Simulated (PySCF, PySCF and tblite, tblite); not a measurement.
# C₉H₁₀O: conformers and averaged spectra, part 4 of 4

PySCF and tblite. Atoms count from 0.

### 14 Couplings, conformer 5: B3LYP/6-31G*+pcJ-1

Job settings and geometry (Å):

```
{"job": {"xc": "B3LYP", "basis": {"default": "6-31G*", "H": "pcJ-1"}, "nuclei": ["H", "F", "P", "Si", "B"], "kind": "j"}, "charge": 0, "multiplicity": 1}
C      3.633472     0.371173     0.015496
C      3.024668    -0.636982     0.607945
C      1.539257    -0.836202     0.657513
O      0.881518     0.208920    -0.019050
C     -0.477680     0.199576    -0.080778
C     -1.300568    -0.772835     0.476731
C     -2.676313    -0.669862     0.343991
C     -3.245957     0.389132    -0.336308
C     -2.426486     1.359955    -0.892354
C     -1.056619     1.268722    -0.767758
H      4.705883     0.461276     0.012810
H      3.074677     1.140556    -0.487318
H      3.580578    -1.414097     1.115446
H      1.219146    -0.873721     1.711560
H      1.293892    -1.807228     0.197265
H     -0.888037    -1.612285     1.014633
H     -3.304047    -1.432592     0.781610
H     -4.318584     0.459645    -0.434203
H     -2.859406     2.192894    -1.426507
H     -0.404542     2.014634    -1.194582
```

What it wrote:

```text
coarse grid: 17064 points
cycle   1  E = -424.1465827577  dE =  1.656e+00  |g| = 6.700e-01  |ddm| = 4.293e+00
cycle   2  E = -424.0810391084  dE =  6.554e-02  |g| = 8.882e-01  |ddm| = 1.434e+00
cycle   3  E = -424.2480792337  dE = -1.670e-01  |g| = 1.488e-01  |ddm| = 8.724e-01
cycle   4  E = -424.2527480514  dE = -4.669e-03  |g| = 3.941e-02  |ddm| = 1.524e-01
cycle   5  E = -424.2530739563  dE = -3.259e-04  |g| = 1.475e-02  |ddm| = 4.256e-02
cycle   6  E = -424.2531259133  dE = -5.196e-05  |g| = 4.874e-03  |ddm| = 1.745e-02
cycle   7  E = -424.2531321467  dE = -6.233e-06  |g| = 1.340e-03  |ddm| = 5.657e-03
final grid: 165800 points
cycle   8  E = -424.1720152664  dE = -4.940e-05  |g| = 7.148e-03  |ddm| = 3.842e-02
cycle   9  E = -424.1720109528  dE =  4.314e-06  |g| = 8.397e-03  |ddm| = 1.451e-02
cycle  10  E = -424.1720288681  dE = -1.792e-05  |g| = 1.462e-03  |ddm| = 8.082e-03
cycle  11  E = -424.1720293548  dE = -4.867e-07  |g| = 2.117e-04  |ddm| = 1.418e-03
cycle  12  E = -424.1720293639  dE = -9.098e-09  |g| = 8.537e-05  |ddm| = 2.410e-04
cycle  13  E = -424.1720293653  dE = -1.436e-09  |g| = 4.312e-05  |ddm| = 1.244e-04
cycle  14  E = -424.1720293658  dE = -4.770e-10  |g| = 5.966e-06  |ddm| = 4.698e-05
converged SCF energy = -424.1720293658

Indirect spin-spin couplings (Hz)
  i      j    bonds     total        FC       PSO       DSO        SD
 10 H   11 H    2      0.057     0.756     2.788    -3.487         -
 10 H   12 H    3     12.036    12.597     0.198    -0.759         -
 10 H   13 H    4     -3.694    -3.136     1.032    -1.590         -
 10 H   14 H    4     -3.698    -3.140     1.032    -1.590         -
 10 H   15 H    7     -0.195     0.052     0.517    -0.764         -
 10 H   16 H    8     -0.217    -0.000     0.434    -0.650         -
 10 H   17 H    9     -0.204     0.005     0.410    -0.620         -
 10 H   18 H    8     -0.176     0.001     0.367    -0.544         -
 11 H   12 H    3     16.721    18.342     1.667    -3.288         -
 11 H   13 H    4     -3.635    -3.177     0.833    -1.292         -
 11 H   14 H    4     -3.638    -3.181     0.832    -1.289         -
 11 H   15 H    7     -0.190     0.009     0.475    -0.675         -
 11 H   16 H    8     -0.217    -0.001     0.420    -0.636         -
 11 H   17 H    9     -0.187    -0.000     0.340    -0.526         -
 11 H   19 H    7      0.384    -0.000    -0.873     1.257         -
 12 H   13 H    3      3.297     3.257     0.337    -0.297         -
 12 H   14 H    3      3.288     3.248     0.339    -0.300         -
 12 H   16 H    7     -0.159    -0.011     0.369    -0.517         -
 12 H   17 H    8     -0.209     0.011     0.457    -0.677         -
 12 H   18 H    7     -0.181     0.064     0.508    -0.753         -
 12 H   19 H    6     -0.250     0.032     0.596    -0.878         -
 13 H   14 H    2    -16.329   -16.178     1.533    -1.684         -
 13 H   15 H    5      0.527    -0.280    -1.605     2.412         -
 13 H   17 H    7     -0.378    -0.103     0.508    -0.782         -
 13 H   18 H    6     -0.332    -0.011     0.619    -0.941         -
 13 H   19 H    5     -0.405    -0.064     0.759    -1.099         -
 14 H   15 H    5      0.527    -0.281    -1.607     2.415         -
 14 H   17 H    7     -0.378    -0.103     0.507    -0.782         -
 14 H   18 H    6     -0.333    -0.011     0.620    -0.941         -
 14 H   19 H    5     -0.405    -0.064     0.759    -1.100         -
 15 H   16 H    3      9.579     9.709    -0.002    -0.128         -
 15 H   18 H    5     -0.225     0.432     1.166    -1.823         -
 15 H   19 H    4      2.076     2.758     1.268    -1.950         -
 16 H   17 H    3      8.406     8.637     0.207    -0.438         -
 16 H   18 H    4      0.803     1.465     1.224    -1.886         -
 16 H   19 H    5     -0.206     0.454     1.196    -1.856         -
 17 H   18 H    3      8.228     8.443     0.233    -0.448         -
 17 H   19 H    4      0.307     0.958     1.184    -1.835         -
 18 H   19 H    3      9.430     9.629     0.139    -0.338         -
```

Run time: 55 s. Hardware: 1 thread of Intel Xeon Platinum 8488C, shared host; peak memory 1.1 GiB.

In short: HOMO -5.96 eV, LUMO 0.05 eV; dipole 1.17 D.

### 15 Boltzmann average: properties at CAM-B3LYP/6-31G*

Job settings and geometry (Å):

```
{"job": {"study": "conf", "smiles": "C=CCOc1ccccc1", "search": {"seed": 7530, "n_embed": 150, "ff_keep": 22, "window": 3.0, "nmax": 10, "temps": [220, 260, 298.15, 340, 380], "t_ref": 298.15, "order": 0.001}, "level": {"nmr": {"xc": "CAM-B3LYP", "basis": "6-31G*"}, "j": {"xc": "B3LYP", "basis": {"default": "6-31G*", "H": "pcJ-1"}, "nuclei": ["H", "F", "P", "Si", "B"]}}, "kind": "conf"}, "charge": 0, "multiplicity": 1}
C      3.633472     0.371173     0.015496
C      3.024668    -0.636982     0.607945
C      1.539257    -0.836202     0.657513
O      0.881518     0.208920    -0.019050
C     -0.477680     0.199576    -0.080778
C     -1.300568    -0.772835     0.476731
C     -2.676313    -0.669862     0.343991
C     -3.245957     0.389132    -0.336308
C     -2.426486     1.359955    -0.892354
C     -1.056619     1.268722    -0.767758
H      4.705883     0.461276     0.012810
H      3.074677     1.140556    -0.487318
H      3.580578    -1.414097     1.115446
H      1.219146    -0.873721     1.711560
H      1.293892    -1.807228     0.197265
H     -0.888037    -1.612285     1.014633
H     -3.304047    -1.432592     0.781610
H     -4.318584     0.459645    -0.434203
H     -2.859406     2.192894    -1.426507
H     -0.404542     2.014634    -1.194582
```

What it wrote:

```text
conformer  sym    E(xTB)   E(DFT)   G(298.15 K)  weight  dipole/D
    1     C1      0.112    0.570    0.429   0.1505    1.306
    2     C1      0.000    0.167    0.178   0.2296    1.314
    3     C1      1.197    0.569    0.082   0.2700    1.185
    4     C1      0.953    1.449    1.220   0.0396    1.203
    5     Cs      1.340    0.000    0.000   0.3103    1.185

mean shielding (ppm) by class
class atoms           220 K      260 K   298.15 K      340 K      380 K
  0 C  0             83.763     83.714     83.684      83.66     83.643
  1 C  1             66.697     66.458     66.291     66.154     66.055
  2 C  2             129.59    129.448     129.35    129.271    129.215
  3 O  3            242.428    242.127    241.906    241.717    241.573
  4 C  4             43.154     43.158     43.161     43.165     43.169
  5 C  5,9           85.074     85.063     85.058     85.055     85.054
  6 C  6,8           70.598     70.601     70.602     70.601     70.599
  7 C  7             79.856     79.866     79.873     79.879     79.883
  8 H  10              27.1     27.106      27.11     27.114     27.117
  9 H  11            26.858     26.885     26.904     26.919     26.931
 10 H  12            26.343     26.326     26.312       26.3     26.291
 11 H  13,14         27.798     27.788      27.78     27.773     27.768
 12 H  15,19         25.674     25.673     25.672     25.672     25.671
 13 H  16,18         25.078     25.079      25.08     25.081     25.081
 14 H  17            25.507     25.509      25.51     25.511     25.511
```

The search (ETKDG, MMFF94s, GFN2-xTB) embedded 150 structures, kept 5 distinct ones after the force field and 5 after xTB; 5 were carried on (window 3.0 kcal/mol at the search's own energies). Energies: CAM-B3LYP/6-31G* with D3(BJ).

Conformer by conformer (298 K):

```tsv
no.	group	mirror pair	ΔE xTB	ΔE DFT	ΔG	weight (%)	μ (D)	C0–C1–C2–O3 (°)	C1–C2–O3–C4 (°)	C2–O3–C4–C5 (°)	A, B, C (GHz)
1	C1	yes	0.11	0.57	0.43	15.1	1.31	149	-69	-179	3.02, 0.84, 0.69
2	C1	yes	0.00	0.17	0.18	23.0	1.31	-6	-73	2	2.91, 0.89, 0.80
3	C1	yes	1.20	0.57	0.08	27.0	1.19	137	180	0	4.68, 0.63, 0.56
4	C1	yes	0.95	1.45	1.22	4.0	1.20	-138	-74	176	3.49, 0.74, 0.66
5	Cs	no	1.34	0.00	0.00	31.0	1.19	0	180	0	4.25, 0.69, 0.60
```

Energies in kcal/mol. ΔG holds xTB vibrations and rotation, symmetry numbers and mirror pairs.

Weights (%) by temperature:

```tsv
no.	220 K	260 K	298 K	340 K	380 K
5	38.1	33.9	31.0	28.7	26.9
3	23.7	25.7	27.0	28.0	28.6
2	23.7	23.4	23.0	22.5	22.1
1	12.7	14.1	15.1	15.8	16.3
4	1.9	2.9	4.0	5.0	6.0
```

How the weights hang on the way they are made:

```tsv
scheme	5	3	2	1	4	mean μ (D)
DFT free energy	31	27	23	15	4	1.23
DFT energy, symmetry counted	24	18	36	18	4	1.25
DFT energy alone	38	15	29	15	3	1.24
xTB energy, symmetry counted	2	6	45	37	9	1.29
xTB free energy	4	11	36	38	11	1.28
lowest conformer only	100	0	0	0	0	1.19
equal weights	20	20	20	20	20	1.24
conformers found from three starts alone	0	64	0	36	0	1.23
```

Shifts against references run at the same level ($^{13}$C TMS 195.1, $^{17}$O H2O 327.3, $^{1}$H TMS 32.47 ppm of shielding), by class of atoms, at 298 K:

```tsv
atoms	environment	no. 5	no. 3	no. 2	average
C4	aromatic carbon bearing oxygen	152.1	152.4	151.1	151.9
C1	alkene CH	126.4	130.6	125.6	128.8
C6, C8	aromatic CH	124.6	124.5	124.2	124.5
C7	aromatic CH	115.4	115.2	115.0	115.2
C0	terminal =CH2 carbon	110.3	111.8	112.4	111.4
C5, C9	aromatic CH	109.5	109.3	110.9	110.0
C2	allylic sp3 CH2 bonded to O	63.9	67.7	64.7	65.7
H16, H18	hydrogen on an aromatic CH	7.42	7.40	7.35	7.39
H17	hydrogen on an aromatic CH	6.99	6.97	6.92	6.96
H15, H19	hydrogen on an aromatic CH	6.78	6.74	6.80	6.79
H12	hydrogen on an alkene CH	6.03	6.48	5.81	6.15
H11	hydrogen on a terminal =CH2 carbon	6.00	5.37	5.34	5.56
H10	hydrogen on a terminal =CH2 carbon	5.43	5.30	5.35	5.36
H13, H14	hydrogen on an allylic sp3 CH2 bonded to O	4.54	4.60	4.77	4.69
O3	ether oxygen	82.7	88.7	81.3	85.4
```

Couplings (Hz, B3LYP/6-31G*+pcJ-1; one pair named for each class), from conformers that hold 100 % of the weight:

```tsv
pair	bonds	no. 5	no. 3	no. 2	average
H13–H14	2	-16.3	-11.5	-18.8	-15.5
H11–H12	3	16.7	16.8	17.1	16.9
H10–H12	3	12.0	11.7	12.2	12.0
H15–H16	3	9.5	9.5	9.6	9.5
H16–H17	3	8.3	8.3	8.3	8.3
H12–H13	3	3.3	5.9	3.1	4.4
H10–H13	4	-3.7	-2.4	-3.5	-3.2
H11–H13	4	-3.6	-1.8	-3.5	-2.8
H15–H19	4	2.1	2.1	2.1	2.1
H16–H18	4	0.8	0.8	0.8	0.8
```

Effective distances for nuclear Overhauser effects, ⟨r⁻⁶⟩^(−1/6) over all pairs of two classes (Å): H10···H11 1.83; H10···H12 2.45; H16···H17 2.47; H12···H13 2.61; H13···H15 2.69; H15···H16 2.75; H11···H13 2.97; H11···H12 3.06.

### 16 Summary of results

This closing draws on all 4 parts.

```
                                   quantity                                                value
                                 conformers  5; the first in weight is no. 5 (Cs), 31 % at 298 K
                    root-mean-square dipole                                               1.24 D
averaged $^{13}$C shifts (CAM-B3LYP/6-31G*)   151.9, 128.8, 124.5, 115.2, 111.4, 110.0, 65.7 ppm
 averaged $^{1}$H shifts (CAM-B3LYP/6-31G*)         7.39, 6.96, 6.79, 6.15, 5.56, 5.36, 4.69 ppm
```

In words: At 298 K conformer 5 holds 31 % of the ensemble (38 % at 220 K, 27 % at 380 K). xTB puts no. 2 lowest, DFT no. 5. Among conformers over 5 %, C1 differs by 9.5 ppm, while the average moves by 0.6 ppm from 220 to 380 K. Among vicinal couplings, H12–H13 differs most between the conformers listed (3.3 for no. 5, 5.9 for no. 3, 3.1 for no. 2; average 4.4 Hz).
